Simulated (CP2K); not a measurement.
# CH4B2O (SMILES B1CBO1) at PM3

Aim: the vertical ionisation energy of CH4B2O at PM3, from 2 runs. 

The calculation is run with CP2K 2026.2.

3 further runs of the same task are left out: 1 that didn't finish, 2 set aside as unsound or not needed.

### Step 1. The structure to begin with

CH4B2O has 8 atoms, charge 0, and is taken as a singlet. As SMILES, `B1CBO1`. The coordinates come from a GFN2-xTB relaxation.

Bond lengths: B1–C2 1.584 Å, C2–B3 1.584 Å, B1–O4 1.378 Å, B3–O4 1.378 Å, B1–H5 1.168 Å, C2–H6 1.085 Å, C2–H7 1.085 Å, B3–H8 1.167 Å. Some angles: B1–C2–B3 71.7°, C2–B1–O4 97.4°, C2–B3–O4 97.4°, B1–O4–B3 84.7°, B1–C2–H6 125.4°, B1–C2–H7 110.6°, B3–C2–H6 125.4°, B3–C2–H7 110.5°, C2–B1–H5 137.8°, O4–B1–H5 123.6°.

### Step 2. Energy and forces at PM3

Contents of molecule.xyz:

```xyz
8

B     -0.558050     0.618170    -0.605140
C      0.694520     0.340800     0.324260
B     -0.144780    -0.998070     0.207930
O     -0.811410    -0.689400    -0.958180
H     -1.286730     1.501460    -0.833040
H      0.919250     0.863770     1.248330
H      1.601280     0.273600    -0.267470
H     -0.414080    -1.910330     0.883320
```

Contents of job.inp:

```
&GLOBAL
    PROJECT_NAME job
    RUN_TYPE ENERGY_FORCE
    PRINT_LEVEL MEDIUM
&END
&FORCE_EVAL
    METHOD QUICKSTEP
    &DFT
        &QS
            METHOD PM3
            EPS_DEFAULT 1.0E-10
            &SE
                &COULOMB
                    CUTOFF [angstrom] 50
                    RC_RANGE [angstrom] 0
                &END
                &EXCHANGE
                    CUTOFF [angstrom] 50
                    RC_RANGE [angstrom] 0
                &END
            &END
        &END
        &POISSON
            PERIODIC NONE
            POISSON_SOLVER ANALYTIC
        &END
        &SCF
            SCF_GUESS ATOMIC
            EPS_SCF 1.0E-07
            MAX_SCF 100
            ADDED_MOS 2
            &DIAGONALIZATION
                ALGORITHM STANDARD
            &END
            &MIXING
                METHOD DIRECT_P_MIXING
                ALPHA 0.4
            &END
        &END
        # extra output
        &PRINT
            &MOMENTS
                PERIODIC F
                REFERENCE COM
                MAX_MOMENT 1
            &END
            &MO ON
                ENERGIES T
                OCCUPATION_NUMBERS T
                NDIGITS 6
                &EACH
                    QS_SCF 0
                &END
                ADD_LAST NUMERIC
            &END
            &HIRSHFELD OFF
            &END
        &END
    &END
    # atoms, cell and kinds
    &SUBSYS
        &CELL
            ABC 14.9 15.4 14.2
            PERIODIC NONE
        &END
        &TOPOLOGY
            COORD_FILE_NAME molecule.xyz
            COORD_FILE_FORMAT XYZ
            &CENTER_COORDINATES
            &END
        &END
    &END
    &PRINT
        &FORCES ON
        &END
    &END
&END
```

Started as:

```
$ OMP_NUM_THREADS=1 cp2k.psmp job.inp > job.out
```

What it wrote:

```text
CP2K| version string:                                       CP2K version 2026.2
[...]
 GLOBAL| Method name                                                        CP2K
[...]
 GLOBAL| Run type                                                   ENERGY_FORCE
[...]
                             - Atoms:                                          8
[...]
                             - Spherical basis functions:                     20
[...]
 Number of electrons:                                                         20
[...]
     1 P_Mix/Diag. 0.40E+00    0.0     0.71974324       -16.5689111322 -1.66E+01
[...]
    24 DIIS/Diag.  0.37E-07    0.0     0.00000006       -21.7227358108 -2.49E-14
  *** SCF run converged in    24 steps ***
  Core-core repulsion energy [eV]:                           1073.50678254265881
  Core Hamiltonian energy [eV]:                              -930.55229039046310
  Two-electron integral energy [eV]:                        -1468.12038942801109
  Electronic energy [eV]:                                   -1664.61248510446853
  Total energy [eV]:                                         -591.10570256180984
  Atomic reference energy [eV]:                               587.88472964450807
  Heat of formation [kcal/mol]:                               -74.27740590967380
[...]
 SE_DIPOLE| Moment [Debye]         -0.69060356      -0.43307032      -0.51677535
 SE_DIPOLE| Derivative [a.u.]       0.00000000       0.00000000       0.00000000
 ENERGY| Total FORCE_EVAL ( QS ) energy [hartree]            -21.722735810784215
 FORCES| Atomic forces [hartree/bohr]
 FORCES|   Atom     x               y               z               |f|
 FORCES|      1  8.32348632E-03  1.91351031E-02  6.74206744E-04   2.08779105E-02
 FORCES|      2 -7.25605751E-03 -3.44146050E-03 -2.93978100E-03   8.55197833E-03
 FORCES|      3  1.48083868E-02 -5.58075651E-03  1.29859575E-02   2.04711566E-02
 FORCES|      4 -1.48152248E-02 -1.11050234E-02 -1.42415508E-02   2.33588142E-02
 FORCES|      5 -3.30781408E-03  1.18071262E-02 -3.30233136E-03   1.26986320E-02
 FORCES|      6 -5.81913315E-03 -9.15889512E-04  1.17257969E-03   6.00633893E-03
 FORCES|      7  5.93432087E-03  4.21445480E-04 -2.26878872E-03   6.36719583E-03
 FORCES|      8  2.13203557E-03 -1.03205448E-02  7.91970796E-03   1.31826020E-02
 FORCES| Sum    -7.77156117E-16 -3.46944695E-16 -4.71844785E-16
 FORCES| Total atomic force                                       9.73128847E-16
[...]
```

Wall time 0.42 s (1 thread of Arm Neoverse N1, shared host); peak memory 0.14 GiB.

### Step 3. The doublet cation at the same level

molecule.xyz is that of step 2.

Contents of mol.inp:

```
&FORCE_EVAL
  METHOD Quickstep
  &DFT
    CHARGE 1
    MULTIPLICITY 2
    SPIN_POLARIZED T
    &QS
      METHOD PM3
      EPS_DEFAULT 1.0E-10
      &SE
        &COULOMB
          CUTOFF [angstrom] 50
          RC_RANGE [angstrom] 0
        &END
        &EXCHANGE
          CUTOFF [angstrom] 50
          RC_RANGE [angstrom] 0
        &END
      &END
    &END
    &POISSON
      PERIODIC NONE
      POISSON_SOLVER ANALYTIC
    &END
    &SCF
      SCF_GUESS ATOMIC
      EPS_SCF 1.0E-07
      MAX_SCF 80
      &DIAGONALIZATION
        ALGORITHM STANDARD
      &END
      &MIXING
        METHOD DIRECT_P_MIXING
        ALPHA 0.4
      &END
    &END
    &PRINT
      &MOMENTS
        PERIODIC F
        REFERENCE COM
        MAX_MOMENT 1
      &END
      &MO ON
        ENERGIES T
        OCCUPATION_NUMBERS T
        NDIGITS 6
        &EACH
          QS_SCF 0
        &END
        ADD_LAST NUMERIC
      &END
      &HIRSHFELD OFF
      &END
    &END
  &END
  ! structure
  &SUBSYS
    ! box in angstrom
    &CELL
      ABC [angstrom] 14.9 15.4 14.2
      PERIODIC NONE
    &END
    &TOPOLOGY
      COORD_FILE_NAME molecule.xyz
      COORD_FILE_FORMAT XYZ
      &CENTER_COORDINATES
      &END
    &END
  &END
  &PRINT
    &FORCES ON
    &END
  &END
&END

&GLOBAL
  PROJECT mol
  RUN_TYPE ENERGY_FORCE
  PRINT_LEVEL MEDIUM
&END
```

Started as:

```
$ OMP_NUM_THREADS=1 cp2k.psmp -i mol.inp > mol.out 2>&1
```

What it wrote:

```text
CP2K| version string:                                       CP2K version 2026.2
[...]
 GLOBAL| Method name                                                        CP2K
[...]
 GLOBAL| Run type                                                   ENERGY_FORCE
[...]
                             - Atoms:                                          8
[...]
                             - Spherical basis functions:                     20
[...]
 Number of electrons:                                                         10
[...]
     1 P_Mix/Diag. 0.40E+00    0.0     0.35620907       -16.1814831603 -1.62E+01
[...]
    24 DIIS/Diag.  0.80E-07    0.0     0.00000007       -21.3477654523 -2.34E-13
  *** SCF run converged in    24 steps ***
  Core-core repulsion energy [eV]:                           1073.50678254265881
  Core Hamiltonian energy [eV]:                              -904.99190920775004
  Two-electron integral energy [eV]:                        -1498.83422707598015
  Electronic energy [eV]:                                   -1654.40902274574023
  Total energy [eV]:                                         -580.90224020308142
  Atomic reference energy [eV]:                               587.88472964450807
  Heat of formation [kcal/mol]:                               161.02004450733872
[...]
 SE_DIPOLE| Moment [Debye]         -2.04299268      -1.47423874      -1.89732154
 SE_DIPOLE| Derivative [a.u.]       0.00000000       0.00000000       0.00000000
 ENERGY| Total FORCE_EVAL ( QS ) energy [hartree]            -21.347765452330108
 FORCES| Atomic forces [hartree/bohr]
 FORCES|   Atom     x               y               z               |f|
 FORCES|      1 -2.93832236E-02 -1.24503442E-02 -2.96694103E-02   4.35736022E-02
 FORCES|      2  6.19472822E-02  3.88750314E-02  4.59525677E-02   8.63734469E-02
 FORCES|      3 -2.53930572E-02 -2.70919674E-02 -2.24549285E-02   4.33936155E-02
 FORCES|      4 -2.43260970E-02 -9.15502114E-03 -5.64834318E-03   2.65984434E-02
 FORCES|      5 -3.43592472E-05  1.56306505E-02 -2.20958591E-03   1.57860915E-02
 FORCES|      6 -2.00528079E-03  2.54112080E-03  6.01882951E-03   6.83408770E-03
 FORCES|      7  1.28463861E-02  1.82938016E-03 -2.86360345E-03   1.32882088E-02
 FORCES|      8  6.34834957E-03 -1.01788501E-02  1.08744741E-02   1.61915015E-02
 FORCES| Sum    -8.04911693E-16  1.24900090E-16 -5.96744876E-16
 FORCES| Total atomic force                                       1.00974616E-15
[...]
```

Run time: 0.44 s. Hardware: 1 thread of Arm Neoverse N1, shared host; peak memory 0.14 GiB.

### Step 4. Summary of results

Level: PM3.

```
                                                 quantity           value
                             singlet CH4B2O: total energy    -21.72274 Eh
                            singlet CH4B2O: dipole moment          0.97 D
                              singlet CH4B2O: HOMO energy       -10.61 eV
                              singlet CH4B2O: LUMO energy         0.47 eV
                            singlet CH4B2O: HOMO–LUMO gap        11.09 eV
singlet CH4B2O: heat of formation at this unrelaxed shape  -74.3 kcal/mol
                 singlet CH4B2O: largest force on an atom      1.201 eV/Å
                             doublet cation: total energy    -21.34777 Eh
       doublet cation: HOMO energy (highest over α and β)       -18.10 eV
doublet cation: heat of formation at this unrelaxed shape  161.0 kcal/mol
                 doublet cation: largest force on an atom      4.442 eV/Å
       vertical ionisation energy (to the doublet cation)       10.203 eV
```

What this shows: Removing an electron at fixed nuclei costs 10.20 eV (235 kcal/mol). The largest force (singlet CH4B2O) is 1.20 eV/Å: the shape isn't a stationary point for this species at this level.
